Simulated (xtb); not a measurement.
# C2H9NSi (SMILES CCN[SiH3]), step by step

Wanted: a structure relaxation (singlet C2H9NSi, GFN2-xTB), then a structure relaxation (singlet C2H9NSi, GFN2-xTB), then a reaction path (singlet C2H9NSi, GFN2-xTB) of C2H9NSi. 

The results are computed with xtb 6.7.1 later snapshot.

1 further run of the same task is left out (set aside as unsound or not needed).

## 1. Starting point

C2H9NSi has 13 atoms, charge 0, and is taken as a singlet. As SMILES, `CCN[SiH3]`. The coordinates come from a GFN2-xTB relaxation. This is one conformer, not always the lowest. The run starts from this shape.

Bond lengths: C1–C2 1.525 Å, C2–N3 1.443 Å, N3–Si4 1.715 Å, C1–H5 1.087 Å, C1–H6 1.087 Å, C1–H7 1.089 Å, C2–H8 1.092 Å, C2–H9 1.101 Å, N3–H10 1.009 Å, Si4–H11 1.461 Å, Si4–H12 1.464 Å, Si4–H13 1.473 Å. Some angles: C1–C2–N3 111.1°, C2–N3–Si4 124.2°, C1–C2–H8 109.8°, C1–C2–H9 109.3°, N3–C2–H8 107.6°, N3–C2–H9 111.4°, C2–C1–H5 109.9°, C2–C1–H6 110.4°, C2–C1–H7 110.4°, C2–N3–H10 111.4°.

## 2. A geometry optimisation at GFN2-xTB (run 1)

The input, xtb.inp:

```
$chrg 0
$spin 0
$end
```

The input, mol.xyz:

```xyz
13

C     -0.87343     1.71906    -0.31302
C     -0.17844     0.63115     0.49903
N      0.46657    -0.32908    -0.36379
Si     0.70452    -1.97961     0.03679
H     -1.58485     1.26988    -1.00199
H     -1.40270     2.40308     0.34509
H     -0.14458     2.28574    -0.88977
H     -0.91327     0.09224     1.10099
H      0.54065     1.09614     1.19141
H      1.13180     0.11664    -0.97814
H      1.24624    -2.57035    -1.18441
H     -0.61498    -2.50225     0.39656
H      1.62246    -2.23264     1.16127
```

Run with:

```
xtb mol.xyz -I xtb.inp -o tight > run.log
```

Log:

```text
* xtb version 6.7.1
[...]
          :  # basis functions                  31          :
[...]
          :  # electrons                        26          :
[...]
          :  Hamiltonian                  GFN2-xTB          :
[...]
          :  net charge                          0          :
          :  unpaired electrons                  0          :
[...]
   *** convergence criteria satisfied after 12 iterations ***
[...]
   *** GEOMETRY OPTIMIZATION CONVERGED AFTER 1 ITERATIONS ***
[...]
   *** convergence criteria satisfied after 3 iterations ***
[...]
         ::                     SUMMARY                     ::
         :::::::::::::::::::::::::::::::::::::::::::::::::::::
         :: total energy             -13.541475750897 Eh    ::
         :: gradient norm              0.000580897767 Eh/a0 ::
         :: HOMO-LUMO gap              5.347301809482 eV    ::
         ::.................................................::
         :: SCC energy               -13.713941790162 Eh    ::
         :: -> isotropic ES            0.021215584520 Eh    ::
         :: -> anisotropic ES          0.007156618080 Eh    ::
         :: -> anisotropic XC          0.007728526786 Eh    ::
         :: -> dispersion             -0.006850123230 Eh    ::
         :: repulsion energy           0.172466039264 Eh    ::
         :: add. restraining           0.000000000000 Eh    ::
         :: total charge               0.000000000000 e     ::
         :::::::::::::::::::::::::::::::::::::::::::::::::::::
[...]
          | TOTAL ENERGY              -13.541475750897 Eh   |
          | GRADIENT NORM               0.000580897767 Eh/α |
          | HOMO-LUMO GAP               5.347301809482 eV   |
           -------------------------------------------------
[...]
```

Standard error:

```text
normal termination of xtb
```

It also wrote xtbopt.xyz:

```text
13
 energy: -13.541475750897 gnorm: 0.000580897767 xtb: 6.7.1
C           -0.87343000000000        1.71906000000000       -0.31302000000000
C           -0.17844000000000        0.63115000000000        0.49903000000000
N            0.46657000000000       -0.32908000000000       -0.36379000000000
Si           0.70452000000000       -1.97961000000000        0.03679000000000
H           -1.58485000000000        1.26988000000000       -1.00199000000000
H           -1.40270000000000        2.40308000000000        0.34509000000000
H           -0.14458000000000        2.28574000000000       -0.88977000000000
H           -0.91327000000000        0.09224000000000        1.10099000000000
H            0.54065000000000        1.09614000000000        1.19141000000000
H            1.13180000000000        0.11664000000000       -0.97814000000000
H            1.24624000000000       -2.57035000000000       -1.18441000000000
H           -0.61498000000000       -2.50225000000000        0.39656000000000
H            1.62246000000000       -2.23264000000000        1.16127000000000
```

It took 0.03 s on 1 thread of Arm Neoverse V2, shared host.

## 3. Rotamer: a structure relaxation at GFN2-xTB (run 2)

The input, .CHRG:

```
0
```

The input, .UHF:

```
0
```

The input, struc.xyz:

```xyz
13

C     -0.87343     1.71906    -0.31302
C     -0.17844     0.63115     0.49903
N      0.46657    -0.32908    -0.36379
Si     0.70452    -1.97961     0.03679
H     -0.49979     2.69699    -0.01872
H     -0.68931     1.57532    -1.37441
H     -1.94787     1.69335    -0.14007
H     -0.91327     0.09224     1.10099
H      0.54065     1.09614     1.19141
H      1.13180     0.11664    -0.97814
H      1.24624    -2.57035    -1.18441
H     -0.61498    -2.50225     0.39656
H      1.62246    -2.23264     1.16127
```

Run with:

```
xtb struc.xyz --gfn 2 -o tight > struc.out 2> xtb.err
```

Log:

```text
* xtb version 6.7.1
[...]
          :  # basis functions                  31          :
[...]
          :  # electrons                        26          :
[...]
          :  Hamiltonian                  GFN2-xTB          :
[...]
          :  net charge                          0          :
          :  unpaired electrons                  0          :
[...]
   *** convergence criteria satisfied after 12 iterations ***
[...]
   *** GEOMETRY OPTIMIZATION CONVERGED AFTER 42 ITERATIONS ***
[...]
   *** convergence criteria satisfied after 3 iterations ***
[...]
         ::                     SUMMARY                     ::
         :::::::::::::::::::::::::::::::::::::::::::::::::::::
         :: total energy             -13.541478383543 Eh    ::
         :: gradient norm              0.000222643568 Eh/a0 ::
         :: HOMO-LUMO gap              5.341117973358 eV    ::
         ::.................................................::
         :: SCC energy               -13.714270629768 Eh    ::
         :: -> isotropic ES            0.021198689502 Eh    ::
         :: -> anisotropic ES          0.007168131420 Eh    ::
         :: -> anisotropic XC          0.007722893090 Eh    ::
         :: -> dispersion             -0.006852519727 Eh    ::
         :: repulsion energy           0.172792246225 Eh    ::
         :: add. restraining           0.000000000000 Eh    ::
         :: total charge               0.000000000000 e     ::
         :::::::::::::::::::::::::::::::::::::::::::::::::::::
[...]
          | TOTAL ENERGY              -13.541478383543 Eh   |
          | GRADIENT NORM               0.000222643568 Eh/α |
          | HOMO-LUMO GAP               5.341117973358 eV   |
           -------------------------------------------------
[...]
```

Standard error:

```text
normal termination of xtb
```

It took 0.15 s on 1 thread of Arm Neoverse V2, shared host.

Step by step:

```
step  energy from the first frame kept (eV)
   0                                 0.0000
   2                                -0.0081
   4                                -0.0085
   6                                -0.0091
   8                                -0.0134
  10                                -0.0184
  12                                -0.0241
  14                                -0.0301
  16                                 0.0018
  18                                -0.0687
  20                                -0.0816
  22                                -0.0972
  24                                -0.1069
  26                                -0.1118
  28                                -0.1126
  30                                -0.1135
  32                                -0.1150
  34                                -0.1159
  36                                -0.1159
  38                                -0.1162
  40                                -0.1162
  41                                -0.1163
```

After the run. Bond lengths: C1–C2 1.525 Å, C2–N3 1.443 Å, N3–Si4 1.714 Å, C1–H5 1.087 Å, C1–H6 1.088 Å, C1–H7 1.087 Å, C2–H8 1.092 Å, C2–H9 1.101 Å, N3–H10 1.009 Å, Si4–H11 1.461 Å, Si4–H12 1.464 Å, Si4–H13 1.473 Å. Some angles: C1–C2–N3 111.1°, C2–N3–Si4 124.5°, C1–C2–H8 109.8°, C1–C2–H9 109.3°, N3–C2–H8 107.7°, N3–C2–H9 111.4°, C2–C1–H5 110.4°, C2–C1–H6 110.4°, C2–C1–H7 109.9°, C2–N3–H10 111.4°.

## 4. A reaction path at GFN2-xTB (path alp 1.2, path anopt 3, path kpull -0.015, path kpush 0.001) (run 3)

The input, product.xyz:

```xyz
13

C     -0.861379     1.721941    -0.309916
C     -0.071867     0.678523     0.473687
N      0.410679    -0.367484    -0.395201
Si     0.632315    -1.999239     0.081718
H     -1.253849     2.482378     0.360359
H     -0.222933     2.204343    -1.047685
H     -1.689528     1.246593    -0.829244
H     -0.715567     0.215090     1.224027
H      0.756293     1.171843     1.005417
H      0.992247     0.003710    -1.131406
H      0.987294    -2.689278    -1.155740
H     -0.646892    -2.436757     0.643147
H      1.678335    -2.224704     1.094327
```

The input, xtb.inp:

```
$chrg 0
$spin 0
$path
   nrun=1
   npoint=15
   anopt=3
   kpush=0.001
   kpull=-0.015
   ppull=0.05
   alp=1.2
$end
```

The input, mol.xyz:

```xyz
13

C     -0.873430     1.719060    -0.313020
C     -0.178440     0.631150     0.499030
N      0.466570    -0.329080    -0.363790
Si     0.704520    -1.979610     0.036790
H     -1.584850     1.269880    -1.001990
H     -1.402700     2.403080     0.345090
H     -0.144580     2.285740    -0.889770
H     -0.913270     0.092240     1.100990
H      0.540650     1.096140     1.191410
H      1.131800     0.116640    -0.978140
H      1.246240    -2.570350    -1.184410
H     -0.614980    -2.502250     0.396560
H      1.622460    -2.232640     1.161270
```

Run with:

```
xtb mol.xyz --input xtb.inp --path product.xyz --gfn 2 > run.log 2> xtb.err
```

Log:

```text
* xtb version 6.7.1
[...]
          :  # basis functions                  31          :
[...]
          :  # electrons                        26          :
[...]
          :  Hamiltonian                  GFN2-xTB          :
[...]
          :  net charge                          0          :
          :  unpaired electrons                  0          :
[...]
   *** convergence criteria satisfied after 12 iterations ***
[...]
         ::                     SUMMARY                     ::
         :::::::::::::::::::::::::::::::::::::::::::::::::::::
         :: total energy             -13.541475750894 Eh    ::
         :: gradient norm              0.000580975455 Eh/a0 ::
         :: HOMO-LUMO gap              5.347309534219 eV    ::
         ::.................................................::
         :: SCC energy               -13.713941790158 Eh    ::
         :: -> isotropic ES            0.021215941911 Eh    ::
         :: -> anisotropic ES          0.007156640563 Eh    ::
         :: -> anisotropic XC          0.007728524826 Eh    ::
         :: -> dispersion             -0.006850131602 Eh    ::
         :: repulsion energy           0.172466039264 Eh    ::
         :: add. restraining           0.000000000000 Eh    ::
         :: total charge               0.000000000000 e     ::
         :::::::::::::::::::::::::::::::::::::::::::::::::::::
[...]
        13        2.0000           -0.3623757              -9.8607 (HOMO)
        14                         -0.1658657              -4.5134 (LUMO)
[...]
          | TOTAL ENERGY              -13.541475750894 Eh   |
          | GRADIENT NORM               0.000580975455 Eh/α |
          | HOMO-LUMO GAP               5.347309534219 eV   |
           -------------------------------------------------
[...]
```

Standard error:

```text
normal termination of xtb
```

Run time: 0.48 s. Hardware: 1 thread of Arm Neoverse V2, shared host.

## 5. What came out

```
                                       quantity          value
       run 1, GFN2-xTB: total energy at the end   -13.54148 Eh
                 run 1, GFN2-xTB: dipole moment         1.16 D
                   run 1, GFN2-xTB: HOMO energy       -9.86 eV
                   run 1, GFN2-xTB: LUMO energy       -4.51 eV
                 run 1, GFN2-xTB: HOMO–LUMO gap        5.35 eV
             run 1, GFN2-xTB: dispersion energy  -17.98 kJ/mol
run 1, GFN2-xTB: mean polarisability (D4 model)     66.2 bohr³
               rotamer: total energy at the end   -13.54148 Eh
                         rotamer: dipole moment         1.15 D
                           rotamer: HOMO energy       -9.85 eV
                           rotamer: LUMO energy       -4.51 eV
                         rotamer: HOMO–LUMO gap        5.34 eV
                     rotamer: dispersion energy  -17.99 kJ/mol
        rotamer: mean polarisability (D4 model)     66.2 bohr³
             run 3, GFN2-xTB: dispersion energy  -17.99 kJ/mol
```

**Reading.** The optimisation (rotamer) took 42 steps and changed the energy by -0.116 eV. Mulliken charges (rotamer) run from -0.34 on N3 to +0.46 on Si4.
